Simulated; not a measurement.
# RbIr: one candidate of a structure search

Where does this trial cell of RbIr go when cell and atoms are let free?

Program: an electronic-structure code. Level of theory: DFT PBE, scalar-relativistic, plane waves, PAW. These are calculated values, not measurements.

## 1. The structure to begin with

Symmetry: P4/mmm, No. 123, tetragonal system. The conventional cell has a = 4.132 Å, b = 4.132 Å, c = 5.844 Å, α = 90.00°, β = 90.00°, γ = 90.00°. Rb (site symmetry 4/mmm) has 8 Ir at 4.13 Å and 4 Rb at 4.13 Å as nearest neighbours. Around Ir (site symmetry 4/mmm) lie 8 Rb at 4.13 Å and 4 Ir at 4.13 Å.

As a file:

```
CELL_PARAMETERS angstrom
4.13199 0.00000 0.00000
0.00000 4.13199 0.00000
0.00000 0.00000 5.84352
ATOMIC_POSITIONS crystal
Rb 0.00000 0.00000 0.00000
Ir 0.50000 0.50000 0.50000
```

The cell is invented: ordered superstructure of fcc (P4/mmm, No. 123). Its size is a rough estimate.

## 2. A first look at the guess

input.yaml reads:

```yaml
crystal:
  lattice:
    - [4.13198958, 0.0, 0.0]
    - [0.0, 4.13198958, 0.0]
    - [0.0, 0.0, 5.8435157]
  atoms:
    - { symbol: Rb, position: [0.0, 0.0, 0.0] }
    - { symbol: Ir, position: [0.5, 0.5, 0.5] }
basis:
  ecutwfc: 420
kpoints:
  mp_grid: { grid: [4, 4, 4] }
hamiltonian:
  xc: pbe
scf:
  occupations: { method: gaussian, width: 0.1 }
  lower_state_search: "off"
output:
  forces: true
  stress: true
  eigenvalues: true
```

Started as:

```bash
$ dft run input.yaml --threads 1 --pin off --max-ram 2048MiB --backend cpu --events-out ev --progress --plain --runs-dir out
```

The program printed (excerpt; [...] marks lines left out):

```text
[...]
SCF converged after 7 iterations
Free energy (F): -15198.020956 eV
[...]
E sigma→0 (E₀):  -15197.993117 eV
Entropy (-TS):   -0.055677 eV (-27.838 meV/atom)
Fermi energy:    3.480458 eV
[...]
--- Forces (eV/Å), atoms counted from 1 ---
  atom   1  Rb    -0.00000000     0.00000000     0.00000000
  atom   2  Ir     0.00000000     0.00000000     0.00000000
[...]
--- Stress (GPa, compression-positive) ---
       -4.916874       0.000000       0.000000
        0.000000      -4.916874       0.000000
        0.000000       0.000000      -4.829738
  P = ⅓ Tr σ = -4.8878 GPa (-48.878 kbar)
--- Band table (eV; the first three rows and the last of 18) ---
  k-point 0: bands = ["-86.5957", "-43.5642", "-43.5642", "-43.3743", "-23.7140", "-7.6986", "-7.6964", "-7.6964", "1.0802", "2.8410", "3.0207", "3.4775", "3.4775", "3.5711", "6.8555", "6.9307", "8.1977"]
[...]
```

It took 1.9 s on 1 thread of Arm Neoverse V1, shared host; peak memory 0.32 GiB.

From the probe: pressure -4.9 GPa, largest force 0.00 eV/Å, gap on this mesh none (metal). A guess like this is first relaxed loosely on the coarse mesh.

## 3. Rough relaxation on the coarse mesh

input.yaml, as its differences from that of step 2:

```diff
@@ -21 +21,6 @@
   eigenvalues: true
+relax:
+  adjacent_minimum: "off"
+  f_tol: 0.04
+  max_steps: 70
+  cell: { stress_tol: 0.4 }
```

Started as:

```bash
$ dft run input.yaml --threads 1 --pin off --max-ram 2048MiB --backend cpu --events-out ev --progress --plain --runs-dir out
```

The program printed:

```text
Warning: RAYON_NUM_THREADS=1 ignored (pool sized by the plan → 1); use --threads N
Engine: dft, aarch64-unknown-linux-gnu
Pseudopotentials: kind: paw
Pseudopotential: Rb, paw, valence charge 9, recommended cutoff 420 eV (normal), Rb.paw
Pseudopotential: Ir, paw, valence charge 17, recommended cutoff 420 eV (normal), Ir.paw
Functional definition: PBE
  parameter kappa = 0.804
  parameter beta = 0.06672455060314922
  exchange = pbe_x(kappa = kappa, mu = beta*pi^2/3)
  correlation = pbe_c(beta = beta)
Crystal: 2 atoms, lattice volume = 99.768 Å³
Basis set: ecut = 420 eV, 1923 PW (Γ), exchange–correlation on 60×60×80 points (8 copies of the dense FFT grid, shifted against one another)
Bands: 17, of which v1, the nominal top of the filled ones, is band 13 counted from 1 (12 counted from 0)
Symmetry: 16 space group operations
Space group: P4/mmm (ITA 123), of the structure as read, at distance tolerance 4.6e-5 Å
k-points: 18 of 64
Non-local potential: Rb, projectors of the file, l = 0: 3, l = 1: 2, l = 2: 2
Non-local potential: Ir, projectors of the file, l = 0: 3, l = 1: 2, l = 2: 2, l = 3: 1
PAW form: soft (Blöchl's): semilocal exchange-correlation on the pseudo side does not see the compensation charge
PAW one-centre angular grid: Rb, 110 points (default); XC on 64 Gauss nodes
PAW one-centre angular grid: Ir, 590 points (default); XC on 64 Gauss nodes
Initial density: superposition of atomic densities (neutral atoms: chi_scale 0, normalization atom), corrected by the library's trained network
Initial wavefunctions: pseudopotential atomic-orbital guess
Functional: x = pbe(κ = 0.804, μ = 0.2195149727645171), c = pbe(β = 0.06672455060314922)
SCF iter   1: F=—  HF=-15198.027146 eV  |F-HF|=—  |Δ(HF+E_count)|=         —  Δρ=1.13e-2  dr2=4.78e-2  ethr=1.77e-3  ⟨swp⟩=6.3  Hψ=1636  notcnv=0
preconditioner: auto → LDOS  [metal: Δε(μ)=0.058 eV  Ē_g=7.239 eV  σ=0.100 eV  W_gap=0.31  n_scr=20 (ndim 8)  ℏωp=14.9 eV  f_vac=0.046  D(μ)=10.44/eV (n_scr^D=128)  β→1.0]
SCF iter   2: F=—  HF=-15198.062706 eV  |F-HF|=—  |Δ(HF+E_count)|=   3.56e-2  Δρ=2.51e-2  dr2=2.74e-1  ethr=1.84e-4  ⟨swp⟩=2.8  Hψ=725  notcnv=0  recentre
SCF iter   3: F=—  HF=-15198.021923 eV  |F-HF|=—  |Δ(HF+E_count)|=   4.08e-2  Δρ=4.44e-3  dr2=7.44e-3  ethr=1.84e-4  ⟨swp⟩=2.0  Hψ=530  notcnv=0
SCF iter   4: F=—  HF=-15198.020941 eV  |F-HF|=—  |Δ(HF+E_count)|=   9.82e-4  Δρ=3.91e-4  dr2=5.74e-5  ethr=2.86e-5  ⟨swp⟩=1.0  Hψ=346  notcnv=0
SCF iter   5: F=—  HF=-15198.020955 eV  |F-HF|=—  |Δ(HF+E_count)|=   1.40e-5  Δρ=1.90e-4  dr2=1.10e-5  ethr=2.21e-7  ⟨swp⟩=2.0  Hψ=393  notcnv=0
SCF iter   6: F=—  HF=-15198.020955 eV  |F-HF|=—  |Δ(HF+E_count)|=   3.43e-7  Δρ=2.73e-5  dr2=8.80e-7  ethr=4.25e-8  ⟨swp⟩=1.0  Hψ=306  notcnv=0
SCF iter   7: F=-15198.020956 eV  HF=-15198.020956 eV  |F-HF|=1.10e-8  |Δ(HF+E_count)|=   3.24e-7  Δρ=6.53e-6  dr2=4.45e-8  ethr=3.85e-10  ⟨swp⟩=6.2  Hψ=1406  notcnv=0
SCF 1 converged in 7 iterations: F = -15198.020956 eV  dr2 = 4.45e-8
relax step   1: F+E_penalty+E_count = -15198.02095577 eV  Δ(F+E_penalty+E_count) = +0.000e0 eV  max|allowed force component| = 1.781e-28 eV/Å  Δτ_max = 0.0000 Å  P = -4.888 GPa  Ω = 99.768 Å³  (7 SCF iters, dr2 threshold 1.00e-7 eV, accepted)
Crystal: 2 atoms, lattice volume = 86.171 Å³
Basis set: ecut = 420 eV, 1715 PW (Γ), exchange–correlation on 60×60×80 points (8 copies of the dense FFT grid, shifted against one another)
Initial density: handed on by an earlier stage of this run
Initial wavefunctions: those handed on with the density
iter 1 solved again at ethr=4.75e-4 eV; its pass at ethr=3.10e-3 eV (dr2=1.23e-1 eV) is discarded
SCF iter   1: F=—  HF=-15198.495713 eV  |F-HF|=—  |Δ(HF+E_count)|=         —  Δρ=9.25e-3  dr2=1.23e-1  ethr=4.75e-4  ⟨swp⟩=1.0  Hψ=2180  notcnv=0
preconditioner: auto → Kerker (q_TF=auto, 2.234 Å⁻¹)  [metal: Δε(μ)=0.006 eV  Ē_g=7.410 eV  σ=0.100 eV  W_gap=0.03  n_scr=14 (ndim 8)  ℏωp=16.0 eV  f_vac=0.008  D(μ)=9.16/eV (n_scr^D=122)]
SCF iter   2: F=—  HF=-15198.474752 eV  |F-HF|=—  |Δ(HF+E_count)|=   2.10e-2  Δρ=3.97e-3  dr2=1.13e-2  ethr=4.72e-4  ⟨swp⟩=2.0  Hψ=386  notcnv=0
SCF iter   3: F=—  HF=-15198.473121 eV  |F-HF|=—  |Δ(HF+E_count)|=   1.63e-3  Δρ=1.51e-3  dr2=6.55e-3  ethr=4.36e-5  ⟨swp⟩=1.0  Hψ=306  notcnv=0
SCF iter   4: F=—  HF=-15198.471353 eV  |F-HF|=—  |Δ(HF+E_count)|=   1.77e-3  Δρ=1.53e-3  dr2=2.43e-3  ethr=2.52e-5  ⟨swp⟩=1.2  Hψ=310  notcnv=0
SCF iter   5: F=—  HF=-15198.470540 eV  |F-HF|=—  |Δ(HF+E_count)|=   8.13e-4  Δρ=5.08e-4  dr2=3.58e-4  ethr=9.33e-6  ⟨swp⟩=2.0  Hψ=352  notcnv=0
SCF iter   6: F=—  HF=-15198.470524 eV  |F-HF|=—  |Δ(HF+E_count)|=   1.55e-5  Δρ=1.32e-4  dr2=2.48e-5  ethr=1.38e-6  ⟨swp⟩=2.6  Hψ=421  notcnv=0
SCF iter   7: F=—  HF=-15198.470539 eV  |F-HF|=—  |Δ(HF+E_count)|=   1.48e-5  Δρ=4.13e-5  dr2=2.95e-6  ethr=9.53e-8  ⟨swp⟩=2.2  Hψ=452  notcnv=0
SCF iter   8: F=—  HF=-15198.470541 eV  |F-HF|=—  |Δ(HF+E_count)|=   1.96e-6  Δρ=1.70e-5  dr2=6.13e-7  ethr=1.13e-8  ⟨swp⟩=2.1  Hψ=400  notcnv=0
SCF iter   9: F=-15198.470541 eV  HF=-15198.470541 eV  |F-HF|=3.19e-8  |Δ(HF+E_count)|=   3.01e-7  Δρ=5.02e-6  dr2=3.00e-8  ethr=7.69e-10  ⟨swp⟩=6.8  Hψ=1401  notcnv=0
SCF 2 converged in 9 iterations: F = -15198.470541 eV  dr2 = 3.00e-8
relax step   2: F+E_penalty+E_count = -15198.47054149 eV  Δ(F+E_penalty+E_count) = -4.496e-1 eV  max|allowed force component| = 6.656e-30 eV/Å  Δτ_max = 0.0000 Å  P = -5.662 GPa  Ω = 86.171 Å³  energy of the carried Pulay correction = +7.571e-4 eV  (9 SCF iters, dr2 threshold 2.00e-7 eV, accepted)
Crystal: 2 atoms, lattice volume = 75.423 Å³
Basis set: ecut = 420 eV, 1459 PW (Γ), exchange–correlation on 60×60×80 points (8 copies of the dense FFT grid, shifted against one another)
iter 1 solved again at ethr=3.92e-4 eV; its pass at ethr=3.10e-3 eV (dr2=1.02e-1 eV) is discarded
SCF iter   1: F=—  HF=-15198.919302 eV  |F-HF|=—  |Δ(HF+E_count)|=         —  Δρ=9.62e-3  dr2=1.01e-1  ethr=3.92e-4  ⟨swp⟩=1.0  Hψ=2166  notcnv=0
preconditioner: auto → Kerker (q_TF=auto, 2.285 Å⁻¹)  [metal: Δε(μ)=0.008 eV  Ē_g=7.611 eV  σ=0.100 eV  W_gap=0.05  n_scr=14 (ndim 8)  ℏωp=17.1 eV  f_vac=0.000  D(μ)=8.20/eV (n_scr^D=122)]
SCF iter   2: F=—  HF=-15198.901571 eV  |F-HF|=—  |Δ(HF+E_count)|=   1.77e-2  Δρ=3.51e-3  dr2=7.86e-3  ethr=3.89e-4  ⟨swp⟩=2.0  Hψ=382  notcnv=0
SCF iter   3: F=—  HF=-15198.900430 eV  |F-HF|=—  |Δ(HF+E_count)|=   1.14e-3  Δρ=1.41e-3  dr2=4.31e-3  ethr=3.02e-5  ⟨swp⟩=1.0  Hψ=306  notcnv=0
SCF iter   4: F=—  HF=-15198.899240 eV  |F-HF|=—  |Δ(HF+E_count)|=   1.19e-3  Δρ=1.30e-3  dr2=1.35e-3  ethr=1.66e-5  ⟨swp⟩=1.7  Hψ=319  notcnv=0
SCF iter   5: F=—  HF=-15198.898788 eV  |F-HF|=—  |Δ(HF+E_count)|=   4.52e-4  Δρ=3.90e-4  dr2=2.00e-4  ethr=5.19e-6  ⟨swp⟩=1.9  Hψ=351  notcnv=0
SCF iter   6: F=—  HF=-15198.898771 eV  |F-HF|=—  |Δ(HF+E_count)|=   1.73e-5  Δρ=1.21e-4  dr2=1.28e-5  ethr=7.68e-7  ⟨swp⟩=2.3  Hψ=430  notcnv=0
SCF iter   7: F=—  HF=-15198.898782 eV  |F-HF|=—  |Δ(HF+E_count)|=   1.05e-5  Δρ=4.63e-5  dr2=2.28e-6  ethr=4.91e-8  ⟨swp⟩=2.4  Hψ=514  notcnv=0
SCF iter   8: F=—  HF=-15198.898782 eV  |F-HF|=—  |Δ(HF+E_count)|=   9.01e-7  Δρ=1.26e-5  dr2=2.65e-7  ethr=8.75e-9  ⟨swp⟩=2.1  Hψ=402  notcnv=0
SCF iter   9: F=-15198.898783 eV  HF=-15198.898783 eV  |F-HF|=1.57e-9  |Δ(HF+E_count)|=   1.27e-7  Δρ=4.62e-6  dr2=1.67e-8  ethr=7.69e-10  ⟨swp⟩=6.1  Hψ=1342  notcnv=0
SCF 3 converged in 9 iterations: F = -15198.898783 eV  dr2 = 1.67e-8
relax step   3: F+E_penalty+E_count = -15198.89878257 eV  Δ(F+E_penalty+E_count) = -4.282e-1 eV  max|allowed force component| = 1.578e-30 eV/Å  Δτ_max = 0.0000 Å  P = -6.334 GPa  Ω = 75.423 Å³  energy of the carried Pulay correction = +1.449e-3 eV  (9 SCF iters, dr2 threshold 2.00e-7 eV, accepted)
[... from here on, the SCF cycles and remarks between the steps are left out ...]
relax step   4: F+E_penalty+E_count = -15199.32952464 eV  Δ(F+E_penalty+E_count) = -4.307e-1 eV  max|allowed force component| = 1.568e-28 eV/Å  Δτ_max = 0.0000 Å  P = -6.793 GPa  Ω = 66.515 Å³  energy of the carried Pulay correction = +2.097e-3 eV  (8 SCF iters, dr2 threshold 2.00e-7 eV, accepted)
relax step   5: F+E_penalty+E_count = -15199.76341327 eV  Δ(F+E_penalty+E_count) = -4.339e-1 eV  max|allowed force component| = 6.794e-29 eV/Å  Δτ_max = 0.0000 Å  P = -6.732 GPa  Ω = 58.873 Å³  energy of the carried Pulay correction = +2.715e-3 eV  (8 SCF iters, dr2 threshold 2.00e-7 eV, accepted)
relax step   6: F+E_penalty+E_count = -15200.16076290 eV  Δ(F+E_penalty+E_count) = -3.973e-1 eV  max|allowed force component| = 1.972e-31 eV/Å  Δτ_max = 0.0000 Å  P = -5.152 GPa  Ω = 52.024 Å³  energy of the carried Pulay correction = +3.322e-3 eV  (8 SCF iters, dr2 threshold 2.00e-7 eV, accepted)
relax step   7: F+E_penalty+E_count = -15200.41972663 eV  Δ(F+E_penalty+E_count) = -2.590e-1 eV  max|allowed force component| = 3.143e-30 eV/Å  Δτ_max = 0.0000 Å  P = -0.674 GPa  Ω = 46.226 Å³  energy of the carried Pulay correction = +3.883e-3 eV  (8 SCF iters, dr2 threshold 2.00e-7 eV, accepted)
relax step   8: F+E_penalty+E_count = -15200.43402564 eV  Δ(F+E_penalty+E_count) = -1.430e-2 eV  max|allowed force component| = 2.465e-32 eV/Å  Δτ_max = 0.0000 Å  P = +1.938 GPa  Ω = 44.690 Å³  energy of the carried Pulay correction = +4.067e-3 eV  (8 SCF iters, dr2 threshold 2.00e-7 eV, accepted)
relax step   9: F+E_penalty+E_count = -15200.45798813 eV  Δ(F+E_penalty+E_count) = -2.396e-2 eV  max|allowed force component| = 2.367e-29 eV/Å  Δτ_max = 0.0000 Å  P = -0.428 GPa  Ω = 45.877 Å³  energy of the carried Pulay correction = +3.939e-3 eV  (7 SCF iters, dr2 threshold 2.00e-7 eV, accepted)
relax step  10: F+E_penalty+E_count = -15200.45838621 eV  Δ(F+E_penalty+E_count) = -3.981e-4 eV  max|allowed force component| = 0.000e0 eV/Å  Δτ_max = 0.0000 Å  P = +0.076 GPa  Ω = 45.544 Å³  energy of the carried Pulay correction = +3.970e-3 eV  (6 SCF iters, dr2 threshold 2.00e-7 eV, accepted)
Basis set: ecut = 420 eV, 903 PW (Γ), exchange–correlation on 40×40×80 points (8 copies of the dense FFT grid, shifted against one another)
Initial wavefunctions: pseudopotential atomic-orbital guess (no wavefunctions were taken with the density)
iter 1 solved again at ethr=2.14e-6 eV; its pass at ethr=3.10e-3 eV (dr2=5.57e-4 eV) is discarded
SCF iter   1: F=—  HF=-15200.455948 eV  |F-HF|=—  |Δ(HF+E_count)|=         —  Δρ=5.39e-4  dr2=1.77e-5  ethr=2.14e-6  ⟨swp⟩=3.0  Hψ=2432  notcnv=0
preconditioner: auto → Kerker (q_TF=auto, 2.485 Å⁻¹)  [metal: Δε(μ)=0.073 eV  Ē_g=9.185 eV  σ=0.100 eV  W_gap=0.38  n_scr=16 (ndim 8)  ℏωp=22.0 eV  f_vac=0.000  D(μ)=5.80/eV (n_scr^D=76)]
SCF iter   2: F=—  HF=-15200.455795 eV  |F-HF|=—  |Δ(HF+E_count)|=   1.53e-4  Δρ=2.80e-4  dr2=4.54e-6  ethr=6.81e-8  ⟨swp⟩=2.6  Hψ=520  notcnv=0
SCF iter   3: F=—  HF=-15200.455797 eV  |F-HF|=—  |Δ(HF+E_count)|=   1.94e-6  Δρ=2.50e-5  dr2=9.03e-8  ethr=1.75e-8  ⟨swp⟩=2.0  Hψ=534  notcnv=0
SCF iter   4: F=—  HF=-15200.455797 eV  |F-HF|=—  |Δ(HF+E_count)|=   6.36e-8  Δρ=7.23e-6  dr2=9.18e-9  ethr=3.47e-10  ⟨swp⟩=1.3  Hψ=359  notcnv=0
SCF iter   5: F=-15200.455797 eV  HF=-15200.455797 eV  |F-HF|=2.24e-10  |Δ(HF+E_count)|=   1.65e-9  Δρ=1.94e-6  dr2=7.46e-10  ethr=4.92e-12  ⟨swp⟩=5.6  Hψ=1174  notcnv=0
SCF 11 converged in 5 iterations: F = -15200.455797 eV  dr2 = 7.46e-10
relax step  11: F+E_penalty+E_count = -15200.45579673 eV  Δ(F+E_penalty+E_count) = +2.589e-3 eV  max|allowed force component| = 2.524e-29 eV/Å  Δτ_max = 0.0000 Å  P = +0.068 GPa  Ω = 45.544 Å³  stress off target by 1.03e-1 GPa  SCF on the basis re-selected at this cell (its energy is not comparable with the rows above)  (5 SCF iters)
basis re-selected at this cell: Δ(F+E_penalty+E_count) = +2.589e-3 eV, ΔP = -0.008 GPa vs the last step (what re-selecting the basis moved, of the pressure what is left beyond the Pulay correction that the steps carried, after the strain that the cell walked since its last selection, with what the two solves' SCF thresholds leave and, on support functions, any second-order correction that the steps lacked; it is no measure of the basis error at this ecutwfc). The dense FFT grid was sized anew with the basis: this SCF ran on 20×20×40 points, the steps before it on 30×30×40, so part of this shift can come from that change (see relax.cell in the input reference). This SCF's stress stands 1.03e-1 GPa from its target on what of the cell is left free (relax.cell.stress_tol is 4.00e-1 GPa) and its largest allowed force component is 2.52e-29 eV/Å (relax.f_tol is 4.00e-2 eV/Å): within both
SCF converged after 5 iterations
Free energy (F): -15200.455797 eV
Harris-Foulkes:  -15200.455797 eV  (|F-HF|=2.24e-10)
Internal energy: -15200.426782 eV  (E = F + TS)
E sigma→0 (E₀):  -15200.441289 eV
Entropy (-TS):   -0.029015 eV (-14.507 meV/atom)
Fermi energy:    13.059030 eV
--- Per-component energies (eV) ---
  E_band       = -281.676726
  E_kinetic    = 815.583473
  E_local      = -2350.122823  (includes V_loc(G=0)·N_el)
  E_nonlocal   = 248.961660
  E_hartree    = 854.609979
  E_xc         = -397.691664
  E_vxc        = -435.837476  (∫ρ·V_xc dr)
  E_paw        = -11841.778156  (= ΣΔE_a)
  E_vpaw       = -269.481693  (= ΣTr[D̂ρ^β])
  E_aug_tail   = 0.000065  (compensation charges beyond the density's cutoff)
  E_ewald      = -2529.989316
  E_smearing   = -0.029015  (= −TS)
  E_closure    = -0.000000  (closes the sum)
  Σ components = -15200.455797   (vs F -15200.455797, Δ=0.00e0)
--- Forces (eV/Å), atoms counted from 1 ---
  atom   1  Rb     0.00000000     0.00000000     0.00000000
  atom   2  Ir     0.00000000     0.00000000     0.00000000
  max |Σ_I F_I| component: 5.05e-29 eV/Å
--- Stress (GPa, compression-positive) ---
        0.050691       0.000000       0.000000
        0.000000       0.050691       0.000000
        0.000000       0.000000       0.103372
  P = ⅓ Tr σ = 0.0683 GPa (0.683 kbar)
--- Band table (eV; the first three rows and the last of 18) ---
  k-point 0: bands = ["-78.1994", "-34.9824", "-34.9824", "-34.9727", "-15.8174", "0.2762", "2.4182", "2.4182", "7.1811", "9.5377", "10.5504", "12.9314", "12.9314", "13.9459", "15.7563", "15.7941", "16.2238"]
  k-point 1: bands = ["-78.1994", "-34.9824", "-34.9824", "-34.9727", "-15.8158", "0.1920", "2.4162", "2.4162", "7.5544", "9.5434", "10.8067", "12.9670", "12.9670", "13.9462", "14.1093", "16.1138", "16.1780"]
  k-point 2: bands = ["-78.1994", "-34.9824", "-34.9824", "-34.9727", "-15.8142", "0.1120", "2.4142", "2.4142", "7.9537", "9.5491", "11.4931", "12.5394", "13.0032", "13.0032", "13.9464", "16.0310", "16.1330"]
  k-point 17: bands = ["-78.1781", "-35.1984", "-35.1984", "-34.9277", "-14.3528", "-0.9102", "-0.9102", "1.7503", "9.5601", "11.0204", "11.0204", "12.1465", "12.6518", "15.2381", "15.6815", "15.6815", "20.2106"]
--- Relaxed structure (10 steps of the walk, 10 accepted, 1 SCFs on fresh bases) ---
  F+E_penalty+E_count = -15200.45579673 eV   max|allowed force component| = 2.524e-29 eV/Å   (the final SCF, on the basis selected at the relaxed cell)
  cell:  # Å, volume = 45.5440 Å³
    - [2.854647074656851, 7.592452696738824e-33, 0.0]
    - [4.8471590662795884e-33, 2.854647074656851, 0.0]
    - [0.0, 0.0, 5.588900394092843]
  atoms:
    - { symbol: Rb, position: [8.932414061135778e-34, -3.9327383554939427e-35, 0.0] }
    - { symbol: Ir, position: [0.5000000000000001, 0.5000000000000001, 0.5000000000000001] }
```

It took 22 s on 1 thread of Arm Neoverse V1, shared host; peak memory 0.34 GiB.

Relaxation path:

| step | E - E(step 1) (eV/cell) | largest force component (eV/Å) | pressure (GPa) | volume (Å³) |
| --- | --- | --- | --- | --- |
| 1 | 0.0000 | 0.0000 | -4.89 | 99.77 |
| 2 | -0.4496 | 0.0000 | -5.66 | 86.17 |
| 3 | -0.8778 | 0.0000 | -6.33 | 75.42 |
| 4 | -1.3086 | 0.0000 | -6.79 | 66.51 |
| 5 | -1.7425 | 0.0000 | -6.73 | 58.87 |
| 6 | -2.1398 | 0.0000 | -5.15 | 52.02 |
| 7 | -2.3988 | 0.0000 | -0.67 | 46.23 |
| 8 | -2.4131 | 0.0000 | 1.94 | 44.69 |
| 9 | -2.4370 | 0.0000 | -0.43 | 45.88 |
| 10 | -2.4374 | 0.0000 | 0.08 | 45.54 |
| 11 | -2.4348 | 0.0000 | 0.07 | 45.54 |

Step 1 is the start. Step 11 repeats the geometry before it on a plane-wave basis chosen anew for that cell, so its energy need not be comparable with the rows above.

|  | before | after | change |
| --- | --- | --- | --- |
| a (Å) | 4.132 | 2.855 | -30.9 % |
| b (Å) | 4.132 | 2.855 | -30.9 % |
| c (Å) | 5.844 | 5.589 | -4.4 % |
| volume (Å³/atom) | 49.88 | 22.77 | -54.4 % |
| shortest distance (Å) | 4.132 | 2.855 | -30.9 % |
| space group (0.01 Å) | P4/mmm | P4/mmm | same |

The run keeps the 16 symmetry operations of the start, so it could not have lowered the symmetry.

## 4. Coarse relaxation, continued

The end of the coarse run is made exact in the group found at a tolerance of 0.06 Å and reduced to its primitive cell.

input.yaml, as its differences from that of step 3:

```diff
@@ -2,5 +2,5 @@
   lattice:
-    - [4.13198958, 0.0, 0.0]
-    - [0.0, 4.13198958, 0.0]
-    - [0.0, 0.0, 5.8435157]
+    - [2.8546470747, 0.0, 0.0]
+    - [0.0, 2.8546470747, 0.0]
+    - [0.0, 0.0, 5.5889003941]
   atoms:
@@ -11,3 +11,3 @@
 kpoints:
-  mp_grid: { grid: [4, 4, 4] }
+  mp_grid: { grid: [6, 6, 4] }
 hamiltonian:
```

Started as:

```bash
$ dft run input.yaml --threads 1 --pin off --max-ram 2048MiB --backend cpu --events-out ev --progress --plain --runs-dir out
```

The program printed (excerpt; [...] marks lines left out):

```text
Warning: RAYON_NUM_THREADS=1 ignored (pool sized by the plan → 1); use --threads N
[...]
[... 4 set-up lines as earlier in the session ...]
[...]
Crystal: 2 atoms, lattice volume = 45.544 Å³
Basis set: ecut = 420 eV, 903 PW (Γ), exchange–correlation on 40×40×80 points (8 copies of the dense FFT grid, shifted against one another)
Bands: 17, of which v1, the nominal top of the filled ones, is band 13 counted from 1 (12 counted from 0)
[... 1 set-up line as earlier in the session ...]
Space group: P4/mmm (ITA 123), of the structure as read, at distance tolerance 3.6e-5 Å
k-points: 30 of 144
[...]
SCF iter   1: F=—  HF=-15200.116956 eV  |F-HF|=—  |Δ(HF+E_count)|=         —  Δρ=1.49e-2  dr2=1.12e-1  ethr=1.77e-3  ⟨swp⟩=6.1  Hψ=2752  notcnv=0
[...]
  atom   2  Ir     0.00000000     0.00000000     0.00000000
[...]
--- Stress (GPa, compression-positive) ---
       -0.033939       0.000000       0.000000
        0.000000      -0.033939       0.000000
        0.000000       0.000000      -0.009164
  P = ⅓ Tr σ = -0.0257 GPa (-0.257 kbar)
--- Band table (eV; the first three rows and the last of 30) ---
  k-point 0: bands = ["-78.4497", "-35.2446", "-35.2446", "-35.2282", "-16.0431", "0.0648", "2.0762", "2.0762", "6.9858", "9.3303", "10.3189", "12.6459", "12.6459", "13.6165", "15.4629", "15.4886", "15.9546"]
[...]
--- Relaxed structure (3 steps of the walk, 3 accepted, 1 SCFs on fresh bases) ---
  F+E_penalty+E_count = -15200.08750643 eV   max|allowed force component| = 3.155e-30 eV/Å   (the final SCF, on the basis selected at the relaxed cell)
  cell:  # Å, volume = 46.3046 Å³
    - [2.8744920644070886, -7.697549809783912e-35, 0.0]
    - [-7.697549809783912e-35, 2.8744920644070886, 0.0]
    - [0.0, 0.0, 5.604052908301848]
  atoms:
    - { symbol: Rb, position: [0.0, 2.635409438854456e-36, 0.0] }
    - { symbol: Ir, position: [0.5, 0.5, 0.5] }
```

Wall time 6 s (1 thread of Arm Neoverse V1, shared host); peak memory 0.31 GiB.

The steps of the relaxation:

```csv
step,energy from step 1 (eV/cell),largest force component (eV/Å),pressure (GPa),volume (Å³)
1,0.0000,0.0000,1.12,45.54
2,-0.0014,0.0000,-0.68,46.79
3,-0.0027,0.0000,-0.02,46.30
4,-0.0028,0.0000,-0.03,46.30
```

Step 1 is the start. Step 4 repeats the geometry before it on a plane-wave basis chosen anew for that cell, so its energy need not be comparable with the rows above.

|  | before | after | change |
| --- | --- | --- | --- |
| a (Å) | 2.855 | 2.874 | +0.7 % |
| b (Å) | 2.855 | 2.874 | +0.7 % |
| c (Å) | 5.589 | 5.604 | +0.3 % |
| volume (Å³/atom) | 22.77 | 23.15 | +1.7 % |
| shortest distance (Å) | 2.855 | 2.874 | +0.7 % |
| space group (0.01 Å) | P4/mmm | P4/mmm | same |

Forces and stress were held to the start's 16 operations: a distortion of lower symmetry was not tested.

(Continued in part 2 of 2.)
